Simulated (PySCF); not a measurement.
# CH₅F₂PSi: core binding energies at several levels of theory, part 2 of 3

PySCF 2.14.0. Atoms count from 0.

## Step 6: Core-electron binding energies: PBE, X2C

What the job is given:

```
{"job": {"kind": "xps", "xc": "PBE"}, "charge": 0, "multiplicity": 1}
F     -0.822101    -1.612648    -0.981984
C     -1.330893    -0.645456    -0.169067
F     -1.579091    -1.202475     1.043599
Si    -0.036121     0.768961     0.010451
P      1.821630    -0.174070     0.882625
H     -2.298637    -0.324319    -0.598717
H      0.147194     1.387699    -1.337095
H     -0.581540     1.786995     0.955302
H      2.074544    -0.922387    -0.308349
H      2.653385     0.917453     0.479927
```

Method: delta-SCF UKS PBE, pcX-2 on the ionised atom, pcseg-1 elsewhere, spin-free X2C.

The log of the run:

```text
ground state, core basis on atom 0 (F), 134 functions
  cycle   1  E = -872.49388063  |g| = 6.03e-01
  cycle   2  E = -872.32892182  |g| = 1.19e+00
  cycle   3  E = -872.55175523  |g| = 6.81e-02
  cycle   4  E = -872.55253694  |g| = 4.00e-02
  cycle   5  E = -872.55283055  |g| = 1.24e-02
  cycle   6  E = -872.55285708  |g| = 3.57e-03
  cycle   7  E = -872.55285872  |g| = 5.31e-04
  cycle   8  E = -872.55285857  |g| = 1.60e-04
  E(ground) = -872.55242784 Eh
hole in F 1s of atom 0
  cycle   1  E = -846.21723483  |g| = 2.61e+00
  cycle   2  E = -844.23289869  |g| = 2.78e+00
  cycle   3  E = -846.15364848  |g| = 1.20e+00
  cycle   4  E = -847.06232456  |g| = 4.04e-01
  cycle   5  E = -847.10601746  |g| = 2.27e-01
  cycle   6  E = -847.12013141  |g| = 1.13e-01
  cycle   7  E = -847.12450223  |g| = 9.41e-03
  cycle   8  E = -847.12455871  |g| = 3.86e-03
  cycle   9  E = -847.12456791  |g| = 6.00e-04
  cycle  10  E = -847.12456773  |g| = 2.35e-04
  E(ion) = -847.12398021 Eh   <S^2> = 0.7545   hole on atom = 1.000   binding energy = 691.943 eV
ground state, core basis on atom 1 (C), 134 functions
  cycle   1  E = -872.50907445  |g| = 9.97e-02
  cycle   2  E = -872.50667008  |g| = 1.38e-01
  cycle   3  E = -872.50973509  |g| = 3.08e-02
  cycle   4  E = -872.50988829  |g| = 6.23e-03
  cycle   5  E = -872.50989620  |g| = 1.04e-03
  cycle   6  E = -872.50989481  |g| = 2.38e-04
  E(ground) = -872.50922963 Eh
hole in C 1s of atom 1
  cycle   1  E = -861.15508331  |g| = 1.52e+00
  cycle   2  E = -854.15144623  |g| = 3.44e+00
  cycle   3  E = -861.21730787  |g| = 1.00e+00
  cycle   4  E = -861.58021200  |g| = 6.07e-01
  cycle   5  E = -861.69025708  |g| = 2.07e-01
  cycle   6  E = -861.70551000  |g| = 5.81e-02
  cycle   7  E = -861.70789332  |g| = 1.31e-02
  cycle   8  E = -861.70802625  |g| = 5.77e-03
  cycle   9  E = -861.70803981  |g| = 2.91e-03
  cycle  10  E = -861.70804467  |g| = 7.20e-04
  cycle  11  E = -861.70804367  |g| = 1.81e-04
  E(ion) = -861.70748253 Eh   <S^2> = 0.7627   hole on atom = 1.000   binding energy = 293.931 eV
ground state, core basis on atom 3 (Si), 145 functions
  cycle   1  E = -872.56843725  |g| = 2.67e-01
  cycle   2  E = -872.56826772  |g| = 5.30e-02
  cycle   3  E = -872.56780505  |g| = 6.64e-02
  cycle   4  E = -872.56868507  |g| = 1.29e-02
  cycle   5  E = -872.56870993  |g| = 2.67e-03
  cycle   6  E = -872.56871204  |g| = 2.84e-04
  E(ground) = -872.56797750 Eh
hole in Si 1s of atom 3
  cycle   1  E = -803.72746629  |g| = 4.42e+00
  cycle   2  E = -803.25078140  |g| = 2.50e+00
  cycle   3  E = -803.91166120  |g| = 1.17e+00
  cycle   4  E = -804.68511192  |g| = 5.16e-01
  cycle   5  E = -804.80302622  |g| = 2.31e-01
  cycle   6  E = -804.82198739  |g| = 6.70e-02
  cycle   7  E = -804.82392541  |g| = 2.03e-02
  cycle   8  E = -804.82419522  |g| = 5.63e-03
  cycle   9  E = -804.82421176  |g| = 1.83e-03
  cycle  10  E = -804.82421217  |g| = 7.49e-04
  cycle  11  E = -804.82421309  |g| = 1.00e-04
  E(ion) = -804.82345439 Eh   <S^2> = 0.7516   hole on atom = 1.000   binding energy = 1843.422 eV
hole in Si 2p of atom 3
  cycle   1  E = -868.31302710  |g| = 1.23e+00
  cycle   2  E = -867.78519702  |g| = 1.43e+00
  cycle   3  E = -868.53196804  |g| = 4.37e-01
  cycle   4  E = -868.64127375  |g| = 1.66e-01
  cycle   5  E = -868.64858898  |g| = 8.80e-02
  cycle   6  E = -868.65238773  |g| = 1.50e-02
  cycle   7  E = -868.65251067  |g| = 3.78e-03
  cycle   8  E = -868.65251820  |g| = 1.53e-03
  cycle   9  E = -868.65251911  |g| = 7.48e-04
  cycle  10  E = -868.65251953  |g| = 1.13e-04
  E(ion) = -868.65176196 Eh   <S^2> = 0.7525   hole on atom = 1.002   binding energy = 106.566 eV
  2p3/2 = 106.342 eV   2p1/2 = 106.965 eV
ground state, core basis on atom 4 (P), 145 functions
  cycle   1  E = -872.59723822  |g| = 3.09e-01
  cycle   2  E = -872.59729327  |g| = 4.02e-02
  cycle   3  E = -872.59722446  |g| = 3.49e-02
  cycle   4  E = -872.59747103  |g| = 1.19e-02
  cycle   5  E = -872.59749815  |g| = 2.55e-03
  cycle   6  E = -872.59749975  |g| = 4.03e-04
  E(ground) = -872.59688388 Eh
hole in P 1s of atom 4
  cycle   1  E = -792.56674798  |g| = 4.79e+00
  cycle   2  E = -790.95918839  |g| = 2.69e+00
  cycle   3  E = -783.46458358  |g| = 3.07e+00
  cycle   4  E = -793.53905535  |g| = 5.81e-01
  cycle   5  E = -793.58950708  |g| = 4.97e-01
  cycle   6  E = -793.71303425  |g| = 1.05e-01
  cycle   7  E = -793.71727929  |g| = 3.30e-02
  cycle   8  E = -793.71767097  |g| = 8.49e-03
  cycle   9  E = -793.71770743  |g| = 2.60e-03
  cycle  10  E = -793.71770896  |g| = 1.52e-03
  cycle  11  E = -793.71771099  |g| = 3.38e-04
  E(ion) = -793.71702129 Eh   <S^2> = 0.7514   hole on atom = 1.000   binding energy = 2146.430 eV
hole in P 2p of atom 4
  cycle   1  E = -867.21484729  |g| = 1.37e+00
  cycle   2  E = -865.54882866  |g| = 1.76e+00
  cycle   3  E = -867.25854309  |g| = 7.19e-01
  cycle   4  E = -867.58885659  |g| = 1.05e-01
  cycle   5  E = -867.59310820  |g| = 8.80e-02
  cycle   6  E = -867.59749223  |g| = 2.49e-02
  cycle   7  E = -867.59774963  |g| = 1.24e-02
  cycle   8  E = -867.59780269  |g| = 2.14e-03
  cycle   9  E = -867.59780529  |g| = 7.69e-04
  cycle  10  E = -867.59780474  |g| = 2.94e-04
  E(ion) = -867.59715799 Eh   <S^2> = 0.7517   hole on atom = 1.002   binding energy = 136.049 eV
  2p3/2 = 135.819 eV   2p1/2 = 136.710 eV
```

Wall time 26 s (1 thread of Arm Neoverse N1, shared host); peak memory 0.5 GiB.

The holes in one table. −ε is the ground-state orbital energy:

| hole | stands for | environment | ΔSCF (eV; 2p as the shell's mean) | −ε (eV) | ⟨S²⟩ |
| --- | --- | --- | --- | --- | --- |
| F1s on F0 | F0, F2 | fluorine of a CF2 group | 691.94 | 661.0 | 0.755 |
| C1s on C1 | C1 | sp3 CH bonded to 2 F and Si | 293.93 | 273.1 | 0.763 |
| Si1s on Si3 | Si3 | silicon bonded to C, P, 2 H | 1843.42 | 1783.9 | 0.752 |
| Si2p on Si3 | Si3 | silicon bonded to C, P, 2 H | 106.55 | 94.5 | 0.752 |
| P1s on P4 | P4 | phosphorus bonded to Si, 2 H | 2146.43 | 2081.6 | 0.751 |
| P2p on P4 | P4 | phosphorus bonded to Si, 2 H | 136.12 | 123.0 | 0.752 |

Each hole run stands for the others of its class of like atoms.

With the spin-orbit splitting: Si3 2p3/2 106.34, 2p1/2 106.97 eV; P4 2p3/2 135.82, 2p1/2 136.71 eV. The table gives each 2p level as the mean over the whole 2p shell (two parts 2p3/2, one part 2p1/2), which differs a little from the single hole in the log.

## Step 7: X-ray photoelectron lines: HF, X2C

The job, as its differences from that of step 6:

```diff
@@ -1,2 +1,2 @@
-{"job": {"kind": "xps", "xc": "PBE"}, "charge": 0, "multiplicity": 1}
+{"job": {"kind": "xps", "xc": "HF"}, "charge": 0, "multiplicity": 1}
 F     -0.822101    -1.612648    -0.981984
```

With the program's defaults for keys left out, this is: delta-SCF UKS HF, pcX-2 on the ionised atom, pcseg-1 elsewhere, spin-free X2C.

The log of the run:

```text
ground state, core basis on atom 0 (F), 134 functions
  cycle   1  E = -870.61060662  |g| = 7.25e-01
  cycle   2  E = -870.70789116  |g| = 4.39e-01
  cycle   3  E = -870.74015363  |g| = 6.11e-02
  cycle   4  E = -870.74174523  |g| = 1.85e-02
  cycle   5  E = -870.74189937  |g| = 4.09e-03
  cycle   6  E = -870.74191053  |g| = 1.15e-03
  cycle   7  E = -870.74191141  |g| = 3.11e-04
  E(ground) = -870.74191141 Eh
hole in F 1s of atom 0
  cycle   1  E = -844.40635437  |g| = 2.56e+00
  cycle   2  E = -845.07202635  |g| = 1.17e+00
  cycle   3  E = -845.29697115  |g| = 8.93e-02
  cycle   4  E = -845.29905458  |g| = 2.54e-02
  cycle   5  E = -845.29932988  |g| = 1.23e-02
  cycle   6  E = -845.29942950  |g| = 3.79e-03
  cycle   7  E = -845.29944181  |g| = 1.23e-03
  cycle   8  E = -845.29944351  |g| = 5.23e-04
  cycle   9  E = -845.29944401  |g| = 1.96e-04
  E(ion) = -845.29944401 Eh   <S^2> = 0.7619   hole on atom = 1.000   binding energy = 692.325 eV
ground state, core basis on atom 1 (C), 134 functions
  cycle   1  E = -870.69743215  |g| = 6.20e-02
  cycle   2  E = -870.69782860  |g| = 3.54e-02
  cycle   3  E = -870.69801773  |g| = 3.67e-03
  cycle   4  E = -870.69802139  |g| = 6.62e-04
  cycle   5  E = -870.69802165  |g| = 2.67e-04
  E(ground) = -870.69802165 Eh
hole in C 1s of atom 1
  cycle   1  E = -859.29780446  |g| = 1.48e+00
  cycle   2  E = -859.61175609  |g| = 8.62e-01
  cycle   3  E = -859.83284962  |g| = 1.77e-01
  cycle   4  E = -859.84374456  |g| = 4.81e-02
  cycle   5  E = -859.84498159  |g| = 1.98e-02
  cycle   6  E = -859.84566847  |g| = 1.27e-02
  cycle   7  E = -859.84617585  |g| = 5.85e-03
  cycle   8  E = -859.84629251  |g| = 2.04e-03
  cycle   9  E = -859.84630208  |g| = 1.03e-03
  cycle  10  E = -859.84630402  |g| = 5.27e-04
  cycle  11  E = -859.84630449  |g| = 1.65e-04
  E(ion) = -859.84630449 Eh   <S^2> = 0.8051   hole on atom = 1.000   binding energy = 295.290 eV
ground state, core basis on atom 3 (Si), 145 functions
  cycle   1  E = -870.75498590  |g| = 7.30e-02
  cycle   2  E = -870.75519130  |g| = 7.78e-03
  cycle   3  E = -870.75520360  |g| = 2.33e-03
  cycle   4  E = -870.75520520  |g| = 6.86e-04
  cycle   5  E = -870.75520544  |g| = 1.52e-04
  E(ground) = -870.75520544 Eh
hole in Si 1s of atom 3
  cycle   1  E = -801.78729423  |g| = 4.32e+00
  cycle   2  E = -802.72815643  |g| = 1.03e+00
  cycle   3  E = -802.84532276  |g| = 1.03e-01
  cycle   4  E = -802.84915857  |g| = 2.85e-02
  cycle   5  E = -802.84954574  |g| = 8.19e-03
  cycle   6  E = -802.84961179  |g| = 3.78e-03
  cycle   7  E = -802.84963842  |g| = 1.97e-03
  cycle   8  E = -802.84965110  |g| = 1.03e-03
  cycle   9  E = -802.84965530  |g| = 4.93e-04
  E(ion) = -802.84965530 Eh   <S^2> = 0.7558   hole on atom = 1.000   binding energy = 1847.804 eV
hole in Si 2p of atom 3
  cycle   1  E = -866.49840782  |g| = 1.21e+00
  cycle   2  E = -866.78583595  |g| = 4.24e-01
  cycle   3  E = -866.82632490  |g| = 3.95e-02
  cycle   4  E = -866.82733369  |g| = 1.93e-02
  cycle   5  E = -866.82760967  |g| = 8.09e-03
  cycle   6  E = -866.82772846  |g| = 4.62e-03
  cycle   7  E = -866.82779455  |g| = 2.52e-03
  cycle   8  E = -866.82782447  |g| = 1.17e-03
  cycle   9  E = -866.82783096  |g| = 5.50e-04
  cycle  10  E = -866.82783224  |g| = 3.01e-04
  E(ion) = -866.82783224 Eh   <S^2> = 0.7682   hole on atom = 1.002   binding energy = 106.869 eV
  2p3/2 = 106.666 eV   2p1/2 = 107.260 eV
ground state, core basis on atom 4 (P), 145 functions
  cycle   1  E = -870.78290074  |g| = 8.40e-02
  cycle   2  E = -870.78307555  |g| = 6.93e-03
  cycle   3  E = -870.78308494  |g| = 1.74e-03
  cycle   4  E = -870.78308610  |g| = 6.35e-04
  cycle   5  E = -870.78308635  |g| = 2.27e-04
  E(ground) = -870.78308635 Eh
hole in P 1s of atom 4
  cycle   1  E = -790.61459779  |g| = 4.68e+00
  cycle   2  E = -791.60802313  |g| = 1.07e+00
  cycle   3  E = -791.72822821  |g| = 1.02e-01
  cycle   4  E = -791.73102846  |g| = 1.72e-02
  cycle   5  E = -791.73117690  |g| = 5.21e-03
  cycle   6  E = -791.73120884  |g| = 3.05e-03
  cycle   7  E = -791.73122310  |g| = 1.75e-03
  cycle   8  E = -791.73123321  |g| = 7.77e-04
  cycle   9  E = -791.73123540  |g| = 2.75e-04
  E(ion) = -791.73123540 Eh   <S^2> = 0.7551   hole on atom = 1.000   binding energy = 2151.110 eV
hole in P 2p of atom 4
  cycle   1  E = -865.39942254  |g| = 1.34e+00
  cycle   2  E = -865.72975692  |g| = 4.69e-01
  cycle   3  E = -865.77152864  |g| = 2.63e-02
  cycle   4  E = -865.77202984  |g| = 1.01e-02
  cycle   5  E = -865.77213804  |g| = 5.27e-03
  cycle   6  E = -865.77218242  |g| = 3.11e-03
  cycle   7  E = -865.77220013  |g| = 2.08e-03
  cycle   8  E = -865.77220319  |g| = 1.42e-03
  cycle   9  E = -865.77220469  |g| = 5.75e-04
  cycle  10  E = -865.77220572  |g| = 1.77e-04
  E(ion) = -865.77220572 Eh   <S^2> = 0.7606   hole on atom = 1.002   binding energy = 136.353 eV
  2p3/2 = 136.081 eV   2p1/2 = 136.933 eV
```

It took 31 s on 1 thread of Arm Neoverse N1, shared host; peak memory 0.53 GiB.

Binding energies by hole, beside the orbital energy of the ground state; the difference holds orbital relaxation and, for a density functional, its self-interaction error:

| hole | stands for | environment | ΔSCF (eV; 2p as the shell's mean) | −ε (eV) | ⟨S²⟩ |
| --- | --- | --- | --- | --- | --- |
| F1s on F0 | F0, F2 | fluorine of a CF2 group | 692.32 | 716.6 | 0.762 |
| C1s on C1 | C1 | sp3 CH bonded to 2 F and Si | 295.29 | 310.2 | 0.805 |
| Si1s on Si3 | Si3 | silicon bonded to C, P, 2 H | 1847.80 | 1876.7 | 0.756 |
| Si2p on Si3 | Si3 | silicon bonded to C, P, 2 H | 106.86 | 115.8 | 0.768 |
| P1s on P4 | P4 | phosphorus bonded to Si, 2 H | 2151.11 | 2181.5 | 0.755 |
| P2p on P4 | P4 | phosphorus bonded to Si, 2 H | 136.36 | 146.5 | 0.761 |

Each hole run stands for the others of its class of like atoms.

With the spin-orbit splitting: Si3 2p3/2 106.67, 2p1/2 107.26 eV; P4 2p3/2 136.08, 2p1/2 136.93 eV. The table gives each 2p level as the mean over the whole 2p shell (two parts 2p3/2, one part 2p1/2), which differs a little from the single hole in the log.

## Step 8: Core-electron binding energies: SCAN, X2C

The job, as its differences from that of step 7:

```diff
@@ -1,2 +1,2 @@
-{"job": {"kind": "xps", "xc": "HF"}, "charge": 0, "multiplicity": 1}
+{"job": {"kind": "xps", "basis": "pcX-1"}, "charge": 0, "multiplicity": 1}
 F     -0.822101    -1.612648    -0.981984
```

With the program's defaults for keys left out, this is: delta-SCF UKS SCAN, pcX-1 on the ionised atom, pcseg-1 elsewhere, spin-free X2C.

The log of the run:

```text
ground state, core basis on atom 0 (F), 113 functions
  cycle   1  E = -872.91110856  |g| = 6.50e-01
  cycle   2  E = -872.78249276  |g| = 1.12e+00
  cycle   3  E = -872.97577786  |g| = 6.23e-02
  cycle   4  E = -872.97648986  |g| = 2.84e-02
  cycle   5  E = -872.97671231  |g| = 8.61e-03
  cycle   6  E = -872.97672559  |g| = 3.59e-03
  cycle   7  E = -872.97673046  |g| = 7.65e-04
  cycle   8  E = -872.97673021  |g| = 1.75e-04
  E(ground) = -873.02629666 Eh
hole in F 1s of atom 0
  cycle   1  E = -846.61981749  |g| = 2.57e+00
  cycle   2  E = -844.94863796  |g| = 2.50e+00
  cycle   3  E = -846.68355334  |g| = 1.10e+00
  cycle   4  E = -847.45905166  |g| = 3.13e-01
  cycle   5  E = -847.48021972  |g| = 1.89e-01
  cycle   6  E = -847.49111490  |g| = 7.87e-02
  cycle   7  E = -847.49327972  |g| = 7.41e-03
  cycle   8  E = -847.49330917  |g| = 3.71e-03
  cycle   9  E = -847.49331904  |g| = 5.57e-04
  cycle  10  E = -847.49331979  |g| = 3.04e-04
  E(ion) = -847.54898328 Eh   <S^2> = 0.7568   hole on atom = 1.000   binding energy = 693.273 eV
ground state, core basis on atom 1 (C), 113 functions
  cycle   1  E = -872.97763583  |g| = 4.53e-02
  cycle   2  E = -872.97724247  |g| = 6.25e-02
  cycle   3  E = -872.97798252  |g| = 1.02e-02
  cycle   4  E = -872.97799650  |g| = 4.50e-03
  cycle   5  E = -872.97799773  |g| = 5.81e-04
  cycle   6  E = -872.97799783  |g| = 1.53e-04
  E(ground) = -873.02484190 Eh
hole in C 1s of atom 1
  cycle   1  E = -861.57987453  |g| = 1.50e+00
  cycle   2  E = -855.61397545  |g| = 3.23e+00
  cycle   3  E = -861.77665060  |g| = 8.55e-01
  cycle   4  E = -862.03709669  |g| = 5.25e-01
  cycle   5  E = -862.12268397  |g| = 1.68e-01
  cycle   6  E = -862.13207495  |g| = 4.49e-02
  cycle   7  E = -862.13340842  |g| = 1.14e-02
  cycle   8  E = -862.13351065  |g| = 5.14e-03
  cycle   9  E = -862.13352372  |g| = 3.36e-03
  cycle  10  E = -862.13352901  |g| = 1.33e-03
  cycle  11  E = -862.13353005  |g| = 4.54e-04
  E(ion) = -862.18217925 Eh   <S^2> = 0.7721   hole on atom = 1.000   binding energy = 295.044 eV
ground state, core basis on atom 3 (Si), 125 functions
  cycle   1  E = -873.07549217  |g| = 1.82e-01
  cycle   2  E = -873.07523069  |g| = 5.68e-02
  cycle   3  E = -873.07504194  |g| = 6.27e-02
  cycle   4  E = -873.07593701  |g| = 9.84e-03
  cycle   5  E = -873.07595048  |g| = 3.27e-03
  cycle   6  E = -873.07595262  |g| = 2.11e-04
  E(ground) = -873.08103835 Eh
hole in Si 1s of atom 3
  cycle   1  E = -804.12988307  |g| = 4.35e+00
  cycle   2  E = -804.08837914  |g| = 2.17e+00
  cycle   3  E = -804.63419309  |g| = 9.24e-01
  cycle   4  E = -805.12433148  |g| = 3.67e-01
  cycle   5  E = -805.18825329  |g| = 1.41e-01
  cycle   6  E = -805.19487522  |g| = 4.69e-02
  cycle   7  E = -805.19594893  |g| = 1.17e-02
  cycle   8  E = -805.19604162  |g| = 4.31e-03
  cycle   9  E = -805.19605170  |g| = 1.72e-03
  cycle  10  E = -805.19605409  |g| = 6.92e-04
  cycle  11  E = -805.19605356  |g| = 2.37e-04
  E(ion) = -805.21078204 Eh   <S^2> = 0.7527   hole on atom = 1.000   binding energy = 1846.844 eV
hole in Si 2p of atom 3
  cycle   1  E = -868.78480060  |g| = 1.23e+00
  cycle   2  E = -868.51369501  |g| = 1.19e+00
  cycle   3  E = -869.03096857  |g| = 3.65e-01
  cycle   4  E = -869.10851930  |g| = 1.24e-01
  cycle   5  E = -869.11306645  |g| = 5.82e-02
  cycle   6  E = -869.11473020  |g| = 1.03e-02
  cycle   7  E = -869.11478904  |g| = 3.39e-03
  cycle   8  E = -869.11479762  |g| = 1.35e-03
  cycle   9  E = -869.11480095  |g| = 6.12e-04
  cycle  10  E = -869.11479918  |g| = 3.24e-04
  E(ion) = -869.13213494 Eh   <S^2> = 0.7532   hole on atom = 1.002   binding energy = 107.455 eV
  2p3/2 = 107.235 eV   2p1/2 = 107.855 eV
ground state, core basis on atom 4 (P), 125 functions
  cycle   1  E = -873.09433856  |g| = 2.16e-01
  cycle   2  E = -873.09390010  |g| = 6.05e-02
  cycle   3  E = -873.09364507  |g| = 7.06e-02
  cycle   4  E = -873.09525785  |g| = 8.08e-03
  cycle   5  E = -873.09526554  |g| = 3.89e-03
  cycle   6  E = -873.09526716  |g| = 2.89e-04
  E(ground) = -873.11174133 Eh
hole in P 1s of atom 4
  cycle   1  E = -792.92971754  |g| = 4.71e+00
  cycle   2  E = -792.58683064  |g| = 2.28e+00
  cycle   3  E = -792.56515401  |g| = 1.46e+00
  cycle   4  E = -794.05252896  |g| = 2.04e-01
  cycle   5  E = -794.05863190  |g| = 2.02e-01
  cycle   6  E = -794.07418755  |g| = 5.97e-02
  cycle   7  E = -794.07522951  |g| = 1.54e-02
  cycle   8  E = -794.07534220  |g| = 5.36e-03
  cycle   9  E = -794.07534985  |g| = 2.49e-03
  cycle  10  E = -794.07535206  |g| = 4.55e-04
  E(ion) = -794.09363842 Eh   <S^2> = 0.7519   hole on atom = 1.000   binding energy = 2150.192 eV
hole in P 2p of atom 4
  cycle   1  E = -867.66488262  |g| = 1.37e+00
  cycle   2  E = -867.51363795  |g| = 1.17e+00
  cycle   3  E = -867.99886930  |g| = 2.72e-01
  cycle   4  E = -868.04498323  |g| = 9.11e-02
  cycle   5  E = -868.04829965  |g| = 5.20e-02
  cycle   6  E = -868.04929121  |g| = 1.62e-02
  cycle   7  E = -868.04936582  |g| = 5.97e-03
  cycle   8  E = -868.04938410  |g| = 2.04e-03
  cycle   9  E = -868.04938609  |g| = 1.15e-03
  cycle  10  E = -868.04938710  |g| = 5.31e-04
  cycle  11  E = -868.04938769  |g| = 1.76e-04
  E(ion) = -868.07818232 Eh   <S^2> = 0.7537   hole on atom = 1.002   binding energy = 136.970 eV
  2p3/2 = 136.741 eV   2p1/2 = 137.627 eV
```

Run time: 32 s. Hardware: 1 thread of Arm Neoverse N1, shared host; peak memory 0.46 GiB.

The holes in one table. −ε is the ground-state orbital energy:

| hole | stands for | environment | ΔSCF (eV; 2p as the shell's mean) | −ε (eV) | ⟨S²⟩ |
| --- | --- | --- | --- | --- | --- |
| F1s on F0 | F0, F2 | fluorine of a CF2 group | 693.27 | 666.7 | 0.757 |
| C1s on C1 | C1 | sp3 CH bonded to 2 F and Si | 295.04 | 277.8 | 0.772 |
| Si1s on Si3 | Si3 | silicon bonded to C, P, 2 H | 1846.84 | 1793.9 | 0.753 |
| Si2p on Si3 | Si3 | silicon bonded to C, P, 2 H | 107.44 | 96.8 | 0.753 |
| P1s on P4 | P4 | phosphorus bonded to Si, 2 H | 2150.19 | 2092.9 | 0.752 |
| P2p on P4 | P4 | phosphorus bonded to Si, 2 H | 137.04 | 125.9 | 0.754 |

Each hole run stands for the others of its class of like atoms.

With the spin-orbit splitting: Si3 2p3/2 107.24, 2p1/2 107.86 eV; P4 2p3/2 136.74, 2p1/2 137.63 eV. The table gives each 2p level as the mean over the whole 2p shell (two parts 2p3/2, one part 2p1/2), which differs a little from the single hole in the log.

(Part 2 of 3 ends here.)
